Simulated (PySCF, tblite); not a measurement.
# C6H9OPSi: geometry, infrared bands and NMR shifts

Wanted: the infrared bands and NMR shifts of C6H9OPSi (`C#CC(=C)[Si@]1(P)CCO1`), by calculation.

The runs use tblite 0.8.0 and PySCF 2.14.0, with density-fitted response routines of our own; the level of theory stands in each step. All values are computed, except where a source is named. Atoms are numbered from 0 throughout.

## 1. Starting geometry

18 atoms, charge 0, multiplicity 1; geometry from: force field or distance geometry start.

Bonds of the start (Å): C0–C1 1.23, C1–C2 1.43, C2–C3 1.33, C2–Si4 1.85, Si4–P5 2.19, Si4–C6 1.86, C6–C7 1.49, C7–O8 1.41, O8–Si4 1.68, C0–H9 1.06, C3–H10 1.09, C3–H11 1.10, P5–H12 1.48, P5–H13 1.47, C6–H14 1.11, C6–H15 1.11, C7–H16 1.12, C7–H17 1.11.

## 2. Relaxing the molecule with GFN2-xTB

The job: settings as JSON, then the geometry in Å.

```
{"job": {"kind": "relax", "xc": "GFN2-xTB", "basis": "xTB"}, "charge": 0, "multiplicity": 1}
C      2.223800    -0.434500     2.374700
C      1.831000    -0.357900     1.209800
C      1.405000    -0.261300    -0.155700
C      2.209100    -0.549200    -1.179200
Si    -0.333800     0.304500    -0.407900
P     -0.837700     2.294900     0.345100
C     -1.516600    -1.050200     0.064300
C     -2.322900    -0.306100    -0.947100
O     -1.162200    -0.275900    -1.751600
H      2.533300    -0.477200     3.388500
H      1.826400    -0.463000    -2.198600
H      3.230700    -0.893000    -0.978300
H     -0.281700     2.360900     1.719700
H     -0.072800     3.279900    -0.426100
H     -1.788700    -0.917900     1.129600
H     -1.183600    -2.068200    -0.213900
H     -3.165200    -0.878400    -1.405400
H     -2.602700     0.699100    -0.579500
```

Launch:

```bash
$ OMP_NUM_THREADS=1 python probes_run.py task.json out
```

The driver reads the jobs from task.json and runs them one after another.

Log:

```text
step      E/eV     max force
  0    -695.67948    4.762
  1    -696.21830    6.014
  2    -696.43392    5.396
  3    -696.87399    1.738
  4    -697.03970    1.018
  5    -697.20369    1.799
  6    -697.32471    1.056
  7    -697.41247    0.823
  8    -697.46857    0.634
  9    -697.51358    0.580
 10    -697.55419    0.563
 11    -697.58325    0.528
 12    -697.61182    0.501
 13    -697.63728    0.438
 14    -697.65888    0.404
 15    -697.67392    0.300
 16    -697.68443    0.259
 17    -697.69518    0.283
 18    -697.70927    0.376
 19    -697.72656    0.382
 20    -697.74462    0.371
 21    -697.76048    0.318
 22    -697.77345    0.245
 23    -697.78413    0.305
 24    -697.79357    0.231
 25    -697.80193    0.215
 26    -697.80987    0.232
 27    -697.81844    0.279
 28    -697.82780    0.286
 29    -697.83794    0.255
 30    -697.84901    0.515
 31    -697.86412    0.530
 32    -697.88585    0.402
 33    -697.91367    0.212
 34    -697.92195    0.197
 35    -697.93118    0.194
 36    -697.93643    0.211
 37    -697.94055    0.261
 38    -697.94488    0.218
 39    -697.94809    0.137
 40    -697.95168    0.099
 41    -697.95305    0.101
 42    -697.95533    0.081
 43    -697.95638    0.077
 44    -697.95725    0.067
 45    -697.95789    0.062
 46    -697.95863    0.079
 47    -697.95938    0.077
 48    -697.96013    0.072
 49    -697.96079    0.062
 50    -697.96137    0.063
 51    -697.96193    0.062
 52    -697.96251    0.068
 53    -697.96310    0.056
 54    -697.96361    0.047
 55    -697.96403    0.047
 56    -697.96443    0.051
 57    -697.96491    0.058
 58    -697.96554    0.060
 59    -697.96624    0.070
 60    -697.96689    0.065
 61    -697.96750    0.058
 62    -697.96814    0.050
 63    -697.96868    0.051
 64    -697.96914    0.041
 65    -697.96944    0.038
 66    -697.96972    0.033
 67    -697.97007    0.041
 68    -697.97045    0.043
 69    -697.97076    0.039
 70    -697.97101    0.039
 71    -697.97130    0.043
 72    -697.97172    0.048
 73    -697.97220    0.046
 74    -697.97255    0.030
 75    -697.97274    0.039
 76    -697.97289    0.044
 77    -697.97310    0.040
 78    -697.97338    0.037
 79    -697.97361    0.032
 80    -697.97374    0.023
 81    -697.97381    0.021
 82    -697.97390    0.026
 83    -697.97403    0.027
 84    -697.97418    0.028
 85    -697.97430    0.025
 86    -697.97440    0.026
 87    -697.97451    0.034
 88    -697.97467    0.037
 89    -697.97485    0.040
 90    -697.97499    0.028
 91    -697.97506    0.015
 92    -697.97510    0.013
 93    -697.97512    0.014
 94    -697.97516    0.015
 95    -697.97518    0.011
 96    -697.97521    0.012
 97    -697.97523    0.012
 98    -697.97527    0.015
 99    -697.97533    0.029
100    -697.97541    0.034
101    -697.97550    0.032
102    -697.97558    0.025
103    -697.97569    0.035
104    -697.97583    0.050
105    -697.97606    0.081
106    -697.97632    0.049
107    -697.97649    0.120
108    -697.97670    0.038
109    -697.97690    0.066
110    -697.97709    0.085
111    -697.97736    0.066
112    -697.97756    0.031
113    -697.97768    0.022
114    -697.97777    0.036
115    -697.97788    0.042
116    -697.97805    0.034
117    -697.97825    0.028
118    -697.97840    0.029
119    -697.97850    0.030
120    -697.97859    0.034
121    -697.97870    0.032
122    -697.97893    0.026
123    -697.97919    0.036
124    -697.97942    0.037
125    -697.97962    0.030
126    -697.97982    0.031
127    -697.98001    0.028
128    -697.98018    0.039
129    -697.98038    0.036
130    -697.98059    0.036
131    -697.98083    0.040
132    -697.98102    0.036
133    -697.98125    0.033
134    -697.98146    0.033
135    -697.98171    0.040
136    -697.98197    0.044
137    -697.98223    0.040
138    -697.98246    0.033
139    -697.98263    0.031
140    -697.98281    0.033
141    -697.98305    0.035
142    -697.98331    0.041
143    -697.98355    0.036
144    -697.98372    0.031
145    -697.98381    0.035
146    -697.98389    0.021
147    -697.98394    0.019
148    -697.98399    0.015
149    -697.98401    0.013
150    -697.98403    0.011
151    -697.98404    0.007
```

Step by step: (not every step is listed)

```tsv
step	energy from step 0 (eV)	largest force (eV/Å)
0	0.0000	4.7618
1	-0.5388	6.0136
2	-0.7544	5.3965
3	-1.1945	1.7382
4	-1.3602	1.0177
5	-1.5242	1.7992
6	-1.6452	1.0565
7	-1.7330	0.8233
8	-1.7891	0.6336
21	-2.0810	0.3183
34	-2.2425	0.1966
47	-2.2799	0.0775
60	-2.2874	0.0654
73	-2.2927	0.0458
86	-2.2949	0.0256
99	-2.2958	0.0293
112	-2.2981	0.0308
125	-2.3001	0.0300
138	-2.3030	0.0329
146	-2.3044	0.0213
147	-2.3045	0.0188
148	-2.3045	0.0146
149	-2.3045	0.0133
150	-2.3045	0.0106
151	-2.3046	0.0073
```

Close pairs (by a distance rule), those that changed most:

```tsv
bond	before (Å)	after (Å)	change (Å)
P5–H12	1.484	1.382	-0.102
P5–H13	1.466	1.385	-0.081
Si4–P5	2.187	2.248	+0.061
C2–Si4	1.846	1.906	+0.060
Si4–C6	1.859	1.915	+0.055
C6–C7	1.492	1.525	+0.033
C0–C1	1.232	1.202	-0.030
C7–H16	1.117	1.091	-0.026
```

The end geometry stands in the next job.

## 3. Vibrational analysis with GFN2-xTB

The job: settings as JSON, then the geometry in Å.

```
{"job": {"kind": "ir", "xc": "GFN2-xTB", "basis": "xTB"}, "charge": 0, "multiplicity": 1}
C      2.639244     0.054341     2.166557
C      2.053657    -0.113143     1.130758
C      1.313362    -0.270465    -0.059505
C      1.845187    -0.840071    -1.142781
Si    -0.461941     0.423194    -0.033575
P     -0.684308     2.359392     1.086098
C     -1.874173    -0.861841     0.111030
C     -2.138444    -0.478085    -1.341279
O     -1.121667     0.498716    -1.559816
H      3.175011     0.185075     3.059208
H      1.275055    -0.938058    -2.050486
H      2.857795    -1.212659    -1.154151
H      0.272966     2.024176     2.024932
H      0.237414     3.014646     0.286497
H     -2.694306    -0.625204     0.779347
H     -1.592803    -1.900628     0.243013
H     -1.998867    -1.296263    -2.049154
H     -3.111942    -0.016804    -1.508349
```

Log:

```text
mode    cm-1     km/mol
  1      20.0      0.46
  2      53.0      9.74
  3      77.4      0.85
  4      89.2      1.69
  5     107.6      2.38
  6     124.6      2.16
  7     157.8      1.53
  8     196.9     10.96
  9     234.9      8.77
 10     290.7      5.54
 11     355.7      0.77
 12     441.1     21.87
 13     462.0      8.38
 14     582.2     71.29
 15     611.3     43.43
 16     620.2     25.37
 17     671.7     17.33
 18     676.5     17.88
 19     711.3     23.76
 20     725.7     35.18
 21     732.2     48.51
 22     738.1     97.85
 23     864.7    149.71
 24     888.2     30.39
 25     902.2     24.96
 26     932.3     28.71
 27    1000.9     56.78
 28    1053.1     21.16
 29    1133.1     10.11
 30    1134.3      0.33
 31    1155.6      8.80
 32    1168.1      8.51
 33    1187.9      0.82
 34    1287.0      8.53
 35    1393.7      0.45
 36    1455.0      3.77
 37    1490.2      0.73
 38    1624.3      5.03
 39    2242.5      4.99
 40    2306.2    104.15
 41    2387.1    129.43
 42    2960.5     38.79
 43    2980.1     60.89
 44    3038.0     26.81
 45    3041.1     30.50
 46    3083.4     23.54
 47    3126.3     16.80
 48    3391.6      5.45
```

Which atoms move in the most intense modes:

```tsv
cm⁻¹	km/mol	atoms
582	71.3	Si4 35 %, H9 15 %
732	48.5	H10 21 %, H11 18 %, H9 15 %, Si4 11 %
738	97.8	H12 29 %, H15 15 %, Si4 14 %, H14 12 %
865	149.7	O8 46 %, Si4 24 %, C6 15 %
1001	56.8	C7 44 %, O8 36 %
2306	104.2	H13 65 %, H12 33 %
2387	129.4	H12 64 %, H13 32 %
2980	60.9	H17 71 %, H16 24 %
```

## 4. Shielding tensors: PBE0/pcSseg-1

Settings changed since step 3:

```diff
@@ -1,2 +1,2 @@
-{"job": {"kind": "ir", "xc": "GFN2-xTB", "basis": "xTB"}, "charge": 0, "multiplicity": 1}
+{"job": {"kind": "nmr", "xc": "PBE0", "basis": "pcSseg-1"}, "charge": 0, "multiplicity": 1}
 C      2.639244     0.054341     2.166557
```

Level: GIAO PBE0/pcSseg-1 NMR shielding, non-relativistic, gas phase.

Log:

```text
coarse grid: 16432 points
cycle   1  E = -939.1896106917  dE =  1.302e+00  |g| = 7.678e-01  |ddm| = 4.152e+00
cycle   2  E = -939.0379327765  dE =  1.517e-01  |g| = 1.184e+00  |ddm| = 2.277e+00
cycle   3  E = -939.3057546996  dE = -2.678e-01  |g| = 1.554e-01  |ddm| = 1.659e+00
cycle   4  E = -939.3106409646  dE = -4.886e-03  |g| = 4.558e-02  |ddm| = 1.990e-01
cycle   5  E = -939.3110319395  dE = -3.910e-04  |g| = 2.377e-02  |ddm| = 5.760e-02
cycle   6  E = -939.3111561017  dE = -1.242e-04  |g| = 7.528e-03  |ddm| = 2.386e-02
cycle   7  E = -939.3111688199  dE = -1.272e-05  |g| = 2.621e-03  |ddm| = 8.512e-03
cycle   8  E = -939.3111705048  dE = -1.685e-06  |g| = 6.976e-04  |ddm| = 2.624e-03
final grid: 150656 points
cycle   9  E = -939.3774470766  dE = -3.271e-05  |g| = 1.071e-02  |ddm| = 5.485e-02
cycle  10  E = -939.3774184765  dE =  2.860e-05  |g| = 1.604e-02  |ddm| = 2.154e-02
cycle  11  E = -939.3774707658  dE = -5.229e-05  |g| = 2.225e-03  |ddm| = 1.389e-02
cycle  12  E = -939.3774718554  dE = -1.090e-06  |g| = 5.781e-04  |ddm| = 2.124e-03
cycle  13  E = -939.3774719271  dE = -7.175e-08  |g| = 2.195e-04  |ddm| = 6.686e-04
cycle  14  E = -939.3774719385  dE = -1.145e-08  |g| = 4.376e-05  |ddm| = 2.394e-04
cycle  15  E = -939.3774719390  dE = -4.493e-10  |g| = 1.195e-05  |ddm| = 6.682e-05
converged SCF energy = -939.3774719390

GIAO shielding tensors (ppm)
atom      isotropic    diamagn.    paramagn.     s11        s22        s33       span
  0 C       92.635     258.702    -166.067     39.500     48.416    189.989    150.489
  1 C       98.584     252.781    -154.197     -5.848      3.956    297.644    303.492
  2 C       46.409     265.181    -218.771    -61.461     44.167    156.522    217.983
  3 C       37.992     249.428    -211.436    -92.133     39.877    166.231    258.364
  4 Si     301.519     880.076    -578.557    247.327    312.405    344.825     97.499
  5 P      620.359     967.978    -347.619    559.878    626.996    674.202    114.323
  6 C      160.128     255.374     -95.247    127.622    166.749    186.013     58.391
  7 C      116.535     247.886    -131.351     85.280     97.915    166.409     81.129
  8 O      265.388     398.080    -132.691    222.668    245.019    328.479    105.811
  9 H       28.645      34.196      -5.551     24.590     25.478     35.866     11.276
 10 H       25.203      31.244      -6.041     21.140     24.230     30.241      9.101
 11 H       24.813      28.975      -4.162     20.749     24.344     29.346      8.597
 12 H       29.731      31.530      -1.799     23.342     27.880     37.970     14.628
 13 H       30.491      30.685      -0.194     26.337     27.186     37.951     11.614
 14 H       29.453      31.298      -1.845     26.925     27.247     34.187      7.263
 15 H       29.604      32.124      -2.520     26.934     27.455     34.424      7.490
 16 H       26.959      29.643      -2.683     22.884     25.375     32.620      9.736
 17 H       26.748      28.580      -1.832     22.972     25.217     32.055      9.083
```

Wall time 56 s (1 thread of Intel Xeon Platinum 8259CL at 2.50GHz, shared host); peak memory 0.86 GiB.

Shifts follow as δ = σ(reference) − σ, with reference shieldings (ppm) from runs at the same level and on the same kind of geometry: ¹H TMS 31.72, ¹³C TMS 186.9, ²⁹Si TMS 349.2, ¹⁷O H2O 336.1, ³¹P H3PO4 318.4. The references are single molecules in the gas phase, so shifts against H2O, NH3, PH3, H3PO4 or CFCl3 are not on the usual liquid scales and can be off by tens of ppm. Atoms listed in one row are averaged.

```tsv
atoms	environment	σ (ppm)	δ (ppm)	δ scaled to CDCl3
C3	terminal =CH2 carbon	38.0	148.9	143.4
C2	fully substituted alkene carbon	46.4	140.5	135.2
C0	terminal alkyne carbon	92.6	94.3	90.1
C1	alkyne carbon	98.6	88.3	84.3
C7	sp3 CH2 bonded to O	116.5	70.4	66.8
C6	sp3 CH2 bonded to Si	160.1	26.8	24.2
H11	hydrogen on a terminal =CH2 carbon	24.81	6.90	6.61
H10	hydrogen on a terminal =CH2 carbon	25.20	6.51	6.25
H17	hydrogen on an sp3 CH2 bonded to O	26.75	4.97	4.79
H16	hydrogen on an sp3 CH2 bonded to O	26.96	4.76	4.59
H9	hydrogen on a terminal alkyne carbon	28.64	3.07	3.00
H14	hydrogen on an sp3 CH2 bonded to Si	29.45	2.26	2.24
H15	hydrogen on an sp3 CH2 bonded to Si	29.60	2.11	2.10
H12, H13	hydrogen on a phosphorus bonded to Si	30.11	1.61	–
Si4	silicon bonded to 2 C, O, P, in a 4-membered ring	301.5	47.6	–
P5	phosphorus bonded to Si, 2 H	620.4	-302.0	–
O8	oxygen bonded to C, Si, in a 4-membered ring	265.4	70.7	–
```

The scaled column applies a straight-line fit of computed shieldings to shifts measured in CDCl3 (root-mean-square error 0.16 ppm for H, 1.9 ppm for C).

Charges from the same density, by scheme (e):

```tsv
atoms	Mulliken	IAO	Hirshfeld	ESP fit
C0	-0.37	-0.25	-0.11	-0.49
C1	0.37	-0.03	-0.05	0.13
C2	-0.59	-0.30	-0.09	-0.33
C3	-0.05	-0.25	-0.06	-0.20
Si4	0.97	1.09	0.40	0.86
P5	-0.22	-0.12	-0.02	-0.39
C6	-0.55	-0.57	-0.17	-0.48
C7	0.07	-0.04	0.00	0.20
O8	-0.61	-0.67	-0.26	-0.53
```

Mayer bond orders: C0–C1 2.36, C1–C2 1.07, C2–C3 1.93, C2–Si4 0.75, Si4–P5 1.03, Si4–C6 0.93, C6–C7 1.01, C7–O8 0.88, O8–Si4 1.02.

Ring of atoms Si4, C6, C7, O8: NICS(0) -1.4, NICS(1) 0.2, NICS(1)zz 2.8 ppm (means of both faces).

## 5. Outcome

```
                                                              quantity                                               value
                             strongest single infrared mode (GFN2-xTB)                                865 cm⁻¹, 150 km/mol
                                          zero-point energy (GFN2-xTB)                                       79.9 kcal/mol
                                ¹³C shifts against TMS (PBE0/pcSseg-1)            148.9, 140.5, 94.3, 88.3, 70.4, 26.8 ppm
¹H shifts against TMS (PBE0/pcSseg-1, means over atoms taken as alike)  6.90, 6.51, 4.97, 4.76, 3.07, 2.26, 2.11, 1.61 ppm
                               ²⁹Si shifts against TMS (PBE0/pcSseg-1)                                            47.6 ppm
                              ³¹P shifts against H3PO4 (PBE0/pcSseg-1)                                          -302.0 ppm
                                ¹⁷O shifts against H2O (PBE0/pcSseg-1)                                            70.7 ppm
```

**Reading.** Over 151 steps the energy fell by 2.305 eV; of the close pairs, P5–H12 changed most, 1.484 to 1.382 Å. No mode is imaginary among the 48: a minimum at this level. The strongest single mode, at 865 cm⁻¹, is carried by O8, Si4, C6. GFN2-xTB is a fitted tight-binding method: band positions and strengths are rough. Its intensities can rank the bands wrongly. The most deshielded carbon is C3 (terminal =CH2 carbon), at 148.9 ppm: the olefinic region. At PBE0/pcSseg-1: The widest tensor belongs to C1: span 303 ppm, with a paramagnetic part of -154 ppm.
